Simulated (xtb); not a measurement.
**CHBClFOS (SMILES FC1(S)OB1Cl): GFN2-xTB**

Aim: a geometry optimisation of CHBClFOS. 

The results are computed with xtb 6.7.1.

5 further runs of the same task are left out: 5 set aside as unsound or not needed.

**1. The structure to begin with**

CHBClFOS: 7 atoms, total charge 0, spin state singlet. As SMILES, `FC1(S)OB1Cl`. All atoms were displaced at random from a relaxed shape. The run starts from this shape.

Bond lengths: F1–C2 1.347 Å, C2–S3 1.804 Å, C2–O4 1.479 Å, C2–B5 1.453 Å, O4–B5 1.312 Å, B5–Cl6 1.807 Å, S3–H7 1.278 Å. Some angles: F1–C2–S3 109.7°, F1–C2–O4 117.4°, F1–C2–B5 117.9°, S3–C2–O4 114.9°, S3–C2–B5 130.5°, O4–C2–B5 53.2°, C2–O4–B5 62.4°, C2–B5–O4 64.5°, C2–B5–Cl6 156.4°, O4–B5–Cl6 139.1°.

**2. A geometry optimisation at GFN2-xTB**

The input, mol.xyz:

```xyz
7
CHBClFOS
F     -1.587530    -0.665580    -0.201840
C     -0.321580    -0.331450     0.113940
S      0.778470    -1.716160    -0.241720
O     -0.096330     0.323260     1.421340
B     -0.027820     1.072360     0.346150
Cl     0.326160     2.786200    -0.102640
H      0.819950    -1.497740    -1.500430
```

The run is started by

```
xtb mol.xyz -o extreme --gfn 2 > out.txt
```

The log of the run:

```text
* xtb version 6.7.1
[...]
          :  # basis functions                  37          :
[...]
          :  # electrons                        34          :
[...]
          :  Hamiltonian                  GFN2-xTB          :
[...]
          :  net charge                          0          :
          :  unpaired electrons                  0          :
[...]
   *** convergence criteria satisfied after 15 iterations ***
[...]
   *** GEOMETRY OPTIMIZATION CONVERGED AFTER 11 ITERATIONS ***
[...]
   *** convergence criteria satisfied after 3 iterations ***
[...]
         ::                     SUMMARY                     ::
         :::::::::::::::::::::::::::::::::::::::::::::::::::::
         :: total energy             -20.490062396290 Eh    ::
         :: gradient norm              0.000018146905 Eh/a0 ::
         :: HOMO-LUMO gap              3.760275888050 eV    ::
         ::.................................................::
         :: SCC energy               -20.566974172550 Eh    ::
         :: -> isotropic ES            0.069345521663 Eh    ::
         :: -> anisotropic ES         -0.002782952230 Eh    ::
         :: -> anisotropic XC         -0.004985674190 Eh    ::
         :: -> dispersion             -0.004804593893 Eh    ::
         :: repulsion energy           0.076911776259 Eh    ::
         :: add. restraining           0.000000000000 Eh    ::
         :: total charge               0.000000000000 e     ::
         :::::::::::::::::::::::::::::::::::::::::::::::::::::
[...]
        17        2.0000           -0.4081367             -11.1060 (HOMO)
        18                         -0.2699491              -7.3457 (LUMO)
[...]
     #   Z          covCN         q      C6AA      α(0)
     1   9 F        0.801    -0.222    11.461     3.999
     2   6 C        3.505     0.231    18.300     6.338
     3  16 S        1.920    -0.208   149.905    20.607
     4   8 O        1.640    -0.301    19.035     5.889
     5   5 B        2.521     0.431    16.647     7.072
     6  17 Cl       0.825    -0.111   102.516    15.489
     7   1 H        0.923     0.179     1.210     1.720
[...]
molecular dipole:
                 x           y           z       tot (Debye)
 q only:        0.527       0.486      -0.863
   full:        0.361       0.761      -0.625       2.665
molecular quadrupole (traceless):
[...]
          | TOTAL ENERGY              -20.490062396290 Eh   |
          | GRADIENT NORM               0.000018146905 Eh/α |
          | HOMO-LUMO GAP               3.760275888050 eV   |
           -------------------------------------------------
[...]
```

Standard error:

```text
normal termination of xtb
```

It also wrote xtbopt.xyz:

```text
7
 energy: -20.490062396290 gnorm: 0.000018146905 xtb: 6.7.1
F           -1.63962046176246       -0.71452944313393       -0.09456145499878
C           -0.34628882530729       -0.32298120716578        0.08193069838159
S            0.81276012356493       -1.66692654539949       -0.21959926291151
O           -0.16762960060321        0.31702502532322        1.35879631763827
B            0.00372696800604        1.13754749712587        0.31578139818215
Cl           0.37181636427822        2.71369579198563       -0.06606646953768
H            0.85655543182376       -1.49294111873553       -1.54148122675404
```

It took 0.19 s on 1 thread of Intel Xeon at 2.70GHz, shared host.

The path in brief:

```csv
step,energy from the first frame kept (eV)
0,0.0000
1,-0.2757
2,-0.3850
3,-0.3916
4,-0.3926
5,-0.3929
6,-0.3930
7,-0.3930
8,-0.3931
9,-0.3931
10,-0.3931
```

After the run. Bond lengths: F1–C2 1.363 Å, C2–S3 1.800 Å, C2–O4 1.439 Å, C2–B5 1.520 Å, O4–B5 1.338 Å, B5–Cl6 1.663 Å, S3–H7 1.334 Å. Some angles: F1–C2–S3 112.0°, F1–C2–O4 111.1°, F1–C2–B5 121.0°, S3–C2–O4 113.6°, S3–C2–B5 126.5°, O4–C2–B5 53.7°, C2–O4–B5 66.2°, C2–B5–O4 60.1°, C2–B5–Cl6 157.9°, O4–B5–Cl6 142.0°.

**3. Summary of results**

Level: GFN2-xTB.

| quantity | value |
| --- | --- |
| total energy at the end | -20.49006 Eh |
| dipole moment | 2.67 D |
| HOMO energy | -11.11 eV |
| LUMO energy | -7.35 eV |
| HOMO–LUMO gap | 3.76 eV |
| dispersion energy | -12.61 kJ/mol |
| mean polarisability (D4 model) | 61.1 bohr³ |

**Reading.** At the final geometry: Bond lengths: F1–C2 1.363 Å, C2–S3 1.800 Å, C2–O4 1.439 Å, C2–B5 1.520 Å, O4–B5 1.338 Å, B5–Cl6 1.663 Å, S3–H7 1.334 Å. Some angles: F1–C2–S3 112.0°, F1–C2–O4 111.1°, F1–C2–B5 121.0°, S3–C2–O4 113.6°, S3–C2–B5 126.5°, O4–C2–B5 53.7°, C2–O4–B5 66.2°, C2–B5–O4 60.1°, C2–B5–Cl6 157.9°, O4–B5–Cl6 142.0°. The optimisation took 11 steps and changed the energy by -0.393 eV.
